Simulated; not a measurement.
# GeH2O2 (SMILES [OH][Ge][OH]) at BHLYP/def2-SVPD

Aim: the vertical singlet–triplet gap of GeH2O2 at BHLYP/def2-SVPD, from 2 runs. 

The calculation is run with an electronic-structure code.

51 further runs of the same task are left out: 51 set aside as unsound or not needed.

## Step 1: Starting point

The species is GeH2O2 (5 atoms), meant as a singlet with charge 0. SMILES: `[OH][Ge][OH]`. Geometry: relaxed at PBE0-D4/def2-TZVP. This is one conformer, not always the lowest.

Bond lengths: O1–Ge2 1.790 Å, Ge2–O3 1.790 Å, O1–H4 0.961 Å, O3–H5 0.961 Å. Angles: O1–Ge2–O3 102.4°, Ge2–O1–H4 118.8°, Ge2–O3–H5 118.8°.

## Step 2: The energy at BHLYP/def2-SVPD

Input file input.yaml:

```yaml
crystal:
  periodic: [false, false, false]
  atoms:
    - {symbol: O, position_ang: [-1.341000, -0.099500, -0.377400]}
    - {symbol: Ge, position_ang: [-0.316400, -0.895800, 0.855300]}
    - {symbol: O, position_ang: [1.281900, -0.142300, 0.570200]}
    - {symbol: H, position_ang: [-0.940900, 0.550800, -0.961500]}
    - {symbol: H, position_ang: [1.366400, 0.513200, -0.127900]}
basis:
  gaussian:
    orbitals: def2-SVPD
hamiltonian:
  xc: {name: BHLYP}
accuracy: high
output:
  orbitals: {seedname: orbitals}
```

Launch:

```console
$ dft run input.yaml --threads 1 --pin off --max-ram 3480MiB --events-out events.jsonl --progress --plain --runs-dir runs
```

Log:

```text
Warning: RAYON_NUM_THREADS=1 ignored (pool sized by the plan → 1); use --threads N
Functional definition: BHLYP
  name "BHLYP"
  parameter a = 0.5
  exchange = (1 - a)*b88_x + a*exact_x
  correlation = lyp_c
1915 factors; integrals over basis functions are off by at most 4.2e-9 eV
mean field evaluation 1: about -60625.7047 eV, gradient 6.6e1 eV
mean field evaluation 2: about -60617.1282 eV, gradient 9.4e1 eV
mean field evaluation 4: about -60633.4538 eV, gradient 1.2e0 eV
mean field evaluation 8: about -60633.6131 eV, gradient 8.7e-2 eV
mean field evaluation 16: about -60633.6132 eV, gradient 1.3e-5 eV
mean field -60633.61315920 eV, -2228.2441846615 hartree, gradient 2.2e-8 eV, S^2 0.000000; 0 other end points of the search recorded, 0 dependent functions left out
reference -60633.61318133 eV, -2228.2441854746 hartree; 25, 25 occupied and 75, 75 virtual orbitals, 1915 factors
Total energy: -60633.61318133 eV, -2228.2441854746 hartree
```

Run time: 4.5 s. Hardware: 1 thread of Intel Xeon 6975P-C (Granite Rapids), shared host; peak memory 0.34 GiB.

## Step 3: The triplet

Input file input.yaml:

```yaml
crystal:
  periodic: [false, false, false]
  atoms:
    - symbol: O
      position_ang: [-1.341000, -0.099500, -0.377400]
    - symbol: Ge
      position_ang: [-0.316400, -0.895800, 0.855300]
    - symbol: O
      position_ang: [1.281900, -0.142300, 0.570200]
    - symbol: H
      position_ang: [-0.940900, 0.550800, -0.961500]
    - symbol: H
      position_ang: [1.366400, 0.513200, -0.127900]
basis:
  gaussian:
    orbitals: def2-SVPD
magnetization:
  spin_polarized: true
  initial_magnetization: 2
hamiltonian:
  xc: {name: BHLYP}
accuracy: high
output: {orbitals: {seedname: orbitals}}
```

Launch:

```console
$ dft run input.yaml --threads 1 --pin off --max-ram 3480MiB --events-out events.jsonl --progress --plain --runs-dir runs
```

Log:

```text
Warning: RAYON_NUM_THREADS=1 ignored (pool sized by the plan → 1); use --threads N
[... 5 set-up lines as earlier in the session ...]
1915 factors; integrals over basis functions are off by at most 4.2e-9 eV
mean field evaluation 1: about -60622.7998 eV, gradient 4.4e1 eV
mean field evaluation 2: about -60617.0865 eV, gradient 5.9e1 eV
mean field evaluation 4: about -60629.8539 eV, gradient 6.9e-1 eV
mean field evaluation 8: about -60629.8882 eV, gradient 1.3e-1 eV
mean field evaluation 16: about -60629.8884 eV, gradient 8.7e-5 eV
mean field -60629.88839386 eV, -2228.1073020601 hartree, gradient 9.8e-8 eV, S^2 2.003466; 0 other end points of the search recorded, 0 dependent functions left out
reference -60629.88841601 eV, -2228.1073028741 hartree; 26, 24 occupied and 74, 76 virtual orbitals, 1915 factors
Total energy: -60629.88841601 eV, -2228.1073028741 hartree
```

It took 6.9 s on 1 thread of Intel Xeon 6975P-C (Granite Rapids), shared host; peak memory 0.47 GiB.

## Step 4: Results

Level: BHLYP/def2-SVPD.

```
                                        quantity           value
                           singlet: total energy  -2228.24419 Eh
                            singlet: HOMO energy        -9.09 eV
                            singlet: LUMO energy        -0.83 eV
                          singlet: HOMO–LUMO gap         8.26 eV
                           triplet: total energy  -2228.10730 Eh
     triplet: HOMO energy (highest over α and β)        -5.44 eV
      triplet: LUMO energy (lowest over α and β)        -4.66 eV
                                   triplet: ⟨S²⟩           2.003
vertical energy of the triplet above the singlet        3.725 eV
```

**Reading.** At this shape the triplet lies 3.72 eV (359 kJ/mol) above the singlet.
